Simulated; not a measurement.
# GeH₅NSi: an energy map over two coordinates

How does the energy of GeH₅NSi, SMILES [SiH2]=[N][GeH3] change over two coordinates at once? A grid of runs gives the map.

The runs use an electronic-structure code; RHF/def2-TZVP.

**1. The system as given**

SMILES `[SiH2]=[N][GeH3]`, 8 atoms, charge 0, spin multiplicity 1.

Atoms are counted from 1 here; the program's logs count them from 0.

Bond lengths: Si1–N2 1.610 Å, Si1–H4 1.511 Å, Si1–H5 1.498 Å, N2–Ge3 1.840 Å, Ge3–H6 1.557 Å, Ge3–H7 1.552 Å, Ge3–H8 1.557 Å. Angles: N2–Si1–H4 129.0°, N2–Si1–H5 119.3°, H4–Si1–H5 111.7°, Si1–N2–Ge3 138.0°, N2–Ge3–H6 110.8°, N2–Ge3–H7 108.2°, N2–Ge3–H8 110.7°, H6–Ge3–H7 109.1°, H6–Ge3–H8 109.0°, H7–Ge3–H8 108.9°.

Coordinates:

```csv
atom,x (Å),y (Å),z (Å)
Si1,-0.88121,1.26172,-0.90672
N2,0.40925,0.42977,-0.42122
Ge3,0.78497,-0.98555,0.69258
H4,-2.33056,1.07846,-0.52024
H5,-0.70353,2.39349,-1.87225
H6,0.32580,-0.68106,2.14908
H7,2.31940,-1.21698,0.68234
H8,0.07588,-2.27983,0.19641
```

This geometry comes from a loose relaxation at PBE in a small basis, which is not shown.

**2. Relaxing the molecule**

Contents of input.yaml:

```yaml
crystal:
  periodic: [false, false, false]
  atoms:
    - { symbol: Si, position_ang: [-0.881205, 1.261717, -0.906719] }
    - { symbol: "N", position_ang: [0.409248, 0.429766, -0.421217] }
    - { symbol: Ge, position_ang: [0.784967, -0.985554, 0.692579] }
    - { symbol: H, position_ang: [-2.330559, 1.078458, -0.520245] }
    - { symbol: H, position_ang: [-0.703532, 2.393491, -1.872246] }
    - { symbol: H, position_ang: [0.325802, -0.681058, 2.149084] }
    - { symbol: H, position_ang: [2.319398, -1.216979, 0.682343] }
    - { symbol: H, position_ang: [0.075881, -2.279832, 0.196412] }
basis:
  gaussian: { orbitals: def2-TZVP }
hamiltonian:
  xc: hf
output:
  forces: true
relax:
  f_tol: 0.003
  max_steps: 120
```

Started as:

```console
$ dft run input.yaml --threads 1 --pin off --max-ram 2560MiB --backend cpu --events-out ev --progress --plain --runs-dir out
```

Log, cut to the lines that bear on the results:

```text
Warning: RAYON_NUM_THREADS=1 ignored (pool sized by the plan → 1); use --threads N
[...]
Functional definition: HF
[...]
1175 factors; their error is unknown
[...]
mean field -65896.56988260 eV, -2421.6542768864 hartree, gradient 2.0e-5 eV, S^2 0.000000; 0 other end points of the search recorded, 0 dependent functions left out
[...]
reference -65896.56988260 eV, -2421.6542768864 hartree; 29, 29 occupied and 117, 117 virtual orbitals, 1175 factors
relax step   1: F+E_penalty+E_count = -65896.56988260 eV  Δ(F+E_penalty+E_count) = +0.000e0 eV  max|allowed force component| = 2.055e0 eV/Å  Δτ_max = 0.0000 Å  (38 SCF iters, accepted)
[...]
relax step  10: F+E_penalty+E_count = -65896.72103452 eV  Δ(F+E_penalty+E_count) = -3.670e-4 eV  max|allowed force component| = 2.744e-3 eV/Å  Δτ_max = 0.0269 Å  (34 SCF iters, accepted)
[...]
relax step  19: F+E_penalty+E_count = -65896.72317214 eV  Δ(F+E_penalty+E_count) = +1.042e-5 eV  max|allowed force component| = 5.646e-2 eV/Å  Δτ_max = 0.0356 Å  (36 SCF iters, rejected (line search))
[...]
relax step  28: F+E_penalty+E_count = -65896.73104248 eV  Δ(F+E_penalty+E_count) = -8.696e-4 eV  max|allowed force component| = 1.852e-2 eV/Å  Δτ_max = 0.0197 Å  (35 SCF iters, accepted)
[...]
relax step  35: F+E_penalty+E_count = -65896.73204288 eV  Δ(F+E_penalty+E_count) = -5.222e-6 eV  max|allowed force component| = 3.500e-3 eV/Å  Δτ_max = 0.0015 Å  (36 SCF iters, accepted)
[...]
relax step  36: F+E_penalty+E_count = -65896.73204512 eV  Δ(F+E_penalty+E_count) = -2.239e-6 eV  max|allowed force component| = 2.504e-4 eV/Å  Δτ_max = 0.0016 Å  (35 SCF iters, accepted)
1175 factors; their error is unknown
mean field -65896.73204512 eV, -2421.6602362489 hartree, gradient 2.1e-5 eV, S^2 0.000000; 1 other end points of the search recorded, 0 dependent functions left out
[...]
reference -65896.73204512 eV, -2421.6602362489 hartree; 29, 29 occupied and 117, 117 virtual orbitals, 1175 factors
Total energy: -65896.73204512 eV, -2421.6602362489 hartree
Atom 0 at    -0.978825     1.255556    -0.856319 Å, force     0.000183     0.000120    -0.000122 eV/Å
Atom 1 at    -0.515571     0.068317     0.022700 Å, force     0.000250    -0.000137    -0.000037 eV/Å
Atom 2 at     0.728863    -1.030371     0.713900 Å, force    -0.000167     0.000086    -0.000042 eV/Å
Atom 3 at    -2.384656     1.662528    -0.971376 Å, force    -0.000067    -0.000031     0.000132 eV/Å
Atom 4 at    -0.123319     2.127459    -1.680454 Å, force    -0.000157     0.000021    -0.000008 eV/Å
Atom 5 at     0.707893    -0.924813     2.248904 Å, force    -0.000095     0.000051     0.000080 eV/Å
Atom 6 at     2.149619    -0.678894     0.220045 Å, force     0.000025    -0.000059     0.000006 eV/Å
Atom 7 at     0.415995    -2.479774     0.302592 Å, force     0.000028    -0.000050    -0.000009 eV/Å
Dipole moment:    -0.140100     0.452680    -0.340613 e Å
```

Wall time 4.1 min (1 thread of Arm Neoverse N1, shared host); peak memory 0.31 GiB.

The steps of the relaxation: (not every step is listed) (the energy doesn't fall at every step)

```csv
step,energy from step 1 (eV),largest force component (eV/Å)
1,0.0000,2.0546
2,-0.1022,1.0351
3,-0.1229,0.1447
4,-0.1350,0.3968
5,-0.1437,0.1915
6,-0.1488,0.0199
7,-0.1498,0.0500
8,-0.1493,0.1303
9,-0.1508,0.0205
11,-0.1516,0.0450
13,-0.1518,0.0621
15,-0.1498,0.1644
17,-0.1530,0.0027
19,-0.1533,0.0565
21,-0.1538,0.0641
23,-0.1470,0.4567
25,-0.1590,0.0235
27,-0.1591,0.1069
29,-0.1616,0.0078
31,-0.1620,0.0279
32,-0.1621,0.0018
33,-0.1622,0.0090
34,-0.1622,0.0072
35,-0.1622,0.0035
36,-0.1622,0.0003
```

Distances of close pairs at the start and the end, largest changes first:

```csv
bond,before (Å),after (Å),change (Å)
Si1–N2,1.610,1.548,-0.062
Si1–H4,1.511,1.468,-0.043
N2–Ge3,1.840,1.798,-0.042
Si1–H5,1.498,1.474,-0.025
Ge3–H6,1.557,1.539,-0.018
Ge3–H8,1.557,1.539,-0.018
Ge3–H7,1.552,1.545,-0.007
```

**3. Setting up the map**

The axes are (1) umbrella angle at Si1 (between each of its bonds and their common axis; 90 is planar): 15 values from 66.0 to 114.0 °; (2) change of the bonds Si1–N2, Si1–H4, Si1–H5, all alike: 15 values from −0.165 to 0.254 Å.

Nothing else is relaxed (all other coordinates rigid). Energies count from the relaxed molecule at the same level. Points are written as (first, second).

Below, 3 of the grid's runs; all are launched alike.

**4. Point (90.0°, 0.015 Å)**

Contents of input.yaml:

```yaml
crystal:
  periodic: [false, false, false]
  atoms:
    - { symbol: Si, position_ang: [-0.978825, 1.255556, -0.856319] }
    - { symbol: "N", position_ang: [-0.511083, 0.056813, 0.031215] }
    - { symbol: Ge, position_ang: [0.73335, -1.041877, 0.722412] }
    - { symbol: H, position_ang: [-2.39902, 1.666685, -0.972554] }
    - { symbol: H, position_ang: [-0.11461, 2.136333, -1.688845] }
    - { symbol: H, position_ang: [0.712381, -0.936321, 2.257417] }
    - { symbol: H, position_ang: [2.154107, -0.6904, 0.228558] }
    - { symbol: H, position_ang: [0.420482, -2.491279, 0.311103] }
basis:
  gaussian: { orbitals: def2-TZVP }
hamiltonian:
  xc: hf
output:
  forces: true
```

Started as:

```console
$ dft run input.yaml --threads 1 --pin off --max-ram 2560MiB --backend cpu --events-out ev --progress --plain --runs-dir out
```

Log, cut to the lines that bear on the results:

```text
Warning: RAYON_NUM_THREADS=1 ignored (pool sized by the plan → 1); use --threads N
[...]
[... 1 set-up line as earlier in the session ...]
[...]
1175 factors; their error is unknown
[...]
mean field -65896.72066831 eV, -2421.6598181590 hartree, gradient 2.2e-5 eV, S^2 0.000000; 0 other end points of the search recorded, 0 dependent functions left out
[...]
reference -65896.72066831 eV, -2421.6598181590 hartree; 29, 29 occupied and 117, 117 virtual orbitals, 1175 factors
Total energy: -65896.72066831 eV, -2421.6598181590 hartree
Atom 0 at    -0.978825     1.255556    -0.856319 Å, force     0.171090    -0.410752     0.302463 eV/Å
Atom 1 at    -0.511083     0.056813     0.031215 Å, force    -0.309450     0.671836    -0.490440 eV/Å
Atom 2 at     0.733350    -1.041877     0.722412 Å, force     0.020347     0.010772    -0.011633 eV/Å
Atom 3 at    -2.399020     1.666685    -0.972554 Å, force     0.291281    -0.092360     0.030366 eV/Å
Atom 4 at    -0.114610     2.136333    -1.688845 Å, force    -0.171199    -0.178059     0.167775 eV/Å
Atom 5 at     0.712381    -0.936321     2.257417 Å, force    -0.002815     0.001037    -0.000018 eV/Å
Atom 6 at     2.154107    -0.690400     0.228558 Å, force     0.003494    -0.003132     0.001939 eV/Å
Atom 7 at     0.420482    -2.491279     0.311103 Å, force    -0.002748     0.000658    -0.000452 eV/Å
Dipole moment:    -0.144079     0.459602    -0.345546 e Å
```

Run time: 6.5 s. Hardware: 1 thread of Arm Neoverse N1, shared host; peak memory 0.29 GiB.

Energy on the map's scale: 1.1 kJ/mol.

**5. Point (79.7°, 0.165 Å)**

Contents of input.yaml:

```yaml
crystal:
  periodic: [false, false, false]
  atoms:
    - { symbol: Si, position_ang: [-0.978825, 1.255556, -0.856319] }
    - { symbol: "N", position_ang: [-0.509968, -0.226918, -0.13703] }
    - { symbol: Ge, position_ang: [0.693382, -1.483842, 0.316378] }
    - { symbol: H, position_ang: [-2.551308, 1.519977, -1.208868] }
    - { symbol: H, position_ang: [-0.076815, 2.027865, -1.985351] }
    - { symbol: H, position_ang: [0.717142, -1.640041, 1.847018] }
    - { symbol: H, position_ang: [2.11729, -1.119968, -0.15908] }
    - { symbol: H, position_ang: [0.29573, -2.826024, -0.322567] }
basis:
  gaussian: { orbitals: def2-TZVP }
hamiltonian:
  xc: hf
output:
  forces: true
```

Started as:

```console
$ dft run input.yaml --threads 1 --pin off --max-ram 2560MiB --backend cpu --events-out ev --progress --plain --runs-dir out
```

Log, cut to the lines that bear on the results:

```text
Warning: RAYON_NUM_THREADS=1 ignored (pool sized by the plan → 1); use --threads N
[...]
[... 1 set-up line as earlier in the session ...]
[...]
1175 factors; their error is unknown
[...]
mean field -65895.39965395 eV, -2421.6112717767 hartree, gradient 1.9e-5 eV, S^2 0.000000; 0 other end points of the search recorded, 0 dependent functions left out
[...]
reference -65895.39965395 eV, -2421.6112717767 hartree; 29, 29 occupied and 117, 117 virtual orbitals, 1175 factors
Total energy: -65895.39965395 eV, -2421.6112717767 hartree
Atom 0 at    -0.978825     1.255556    -0.856319 Å, force     0.810115    -4.810168    -0.646818 eV/Å
Atom 1 at    -0.509968    -0.226918    -0.137030 Å, force    -2.251524     5.552680    -2.434718 eV/Å
Atom 2 at     0.693382    -1.483842     0.316378 Å, force     0.371812     0.171414     0.144731 eV/Å
Atom 3 at    -2.551308     1.519977    -1.208868 Å, force     2.273190    -0.129405     0.998270 eV/Å
Atom 4 at    -0.076815     2.027865    -1.985351 Å, force    -1.148713    -0.780533     1.952827 eV/Å
Atom 5 at     0.717142    -1.640041     1.847018 Å, force     0.000341    -0.023920     0.006362 eV/Å
Atom 6 at     2.117290    -1.119968    -0.159080 Å, force     0.025362    -0.040325     0.006031 eV/Å
Atom 7 at     0.295730    -2.826024    -0.322567 Å, force    -0.080583     0.060257    -0.026685 eV/Å
Dipole moment:    -0.140750     0.592108    -0.210703 e Å
```

Run time: 6.8 s. Hardware: 1 thread of Arm Neoverse N1, shared host; peak memory 0.29 GiB.

That is 129 kJ/mol from the zero.

**6. Grid point (76.3°, 0.105 Å)**

Contents of input.yaml:

```yaml
crystal:
  periodic: [false, false, false]
  atoms:
    - { symbol: Si, position_ang: [-0.978825, 1.255556, -0.856319] }
    - { symbol: "N", position_ang: [-0.543613, -0.218829, -0.248262] }
    - { symbol: Ge, position_ang: [0.642986, -1.518353, 0.12148] }
    - { symbol: H, position_ang: [-2.485534, 1.448294, -1.265249] }
    - { symbol: H, position_ang: [-0.13177, 1.931277, -2.004218] }
    - { symbol: H, position_ang: [0.678562, -1.760764, 1.640622] }
    - { symbol: H, position_ang: [2.068182, -1.151132, -0.347499] }
    - { symbol: H, position_ang: [0.21718, -2.815937, -0.587601] }
basis:
  gaussian: { orbitals: def2-TZVP }
hamiltonian:
  xc: hf
output:
  forces: true
```

Started as:

```console
$ dft run input.yaml --threads 1 --pin off --max-ram 2560MiB --backend cpu --events-out ev --progress --plain --runs-dir out
```

Log, cut to the lines that bear on the results:

```text
Warning: RAYON_NUM_THREADS=1 ignored (pool sized by the plan → 1); use --threads N
[...]
[... 1 set-up line as earlier in the session ...]
[...]
1175 factors; their error is unknown
[...]
mean field -65895.78494532 eV, -2421.6254309731 hartree, gradient 2.0e-5 eV, S^2 0.000000; 0 other end points of the search recorded, 0 dependent functions left out
[...]
reference -65895.78494532 eV, -2421.6254309731 hartree; 29, 29 occupied and 117, 117 virtual orbitals, 1175 factors
Total energy: -65895.78494532 eV, -2421.6254309731 hartree
Atom 0 at    -0.978825     1.255556    -0.856319 Å, force     0.346436    -4.254472    -1.756801 eV/Å
Atom 1 at    -0.543613    -0.218829    -0.248262 Å, force    -1.478331     4.058715    -1.212250 eV/Å
Atom 2 at     0.642986    -1.518353     0.121480 Å, force     0.336163     0.105923     0.224103 eV/Å
Atom 3 at    -2.485534     1.448294    -1.265249 Å, force     1.483816     0.244461     1.103803 eV/Å
Atom 4 at    -0.131770     1.931277    -2.004218 Å, force    -0.628304    -0.170235     1.664549 eV/Å
Atom 5 at     0.678562    -1.760764     1.640622 Å, force     0.010147    -0.029736     0.001762 eV/Å
Atom 6 at     2.068182    -1.151132    -0.347499 Å, force     0.009757    -0.027925    -0.001302 eV/Å
Atom 7 at     0.217180    -2.815937    -0.587601 Å, force    -0.079684     0.073269    -0.023864 eV/Å
Dipole moment:    -0.105794     0.575272    -0.126749 e Å
```

It took 6.5 s on 1 thread of Arm Neoverse N1, shared host; peak memory 0.29 GiB.

That is 91 kJ/mol from the zero.

[end of part 1 of 2]
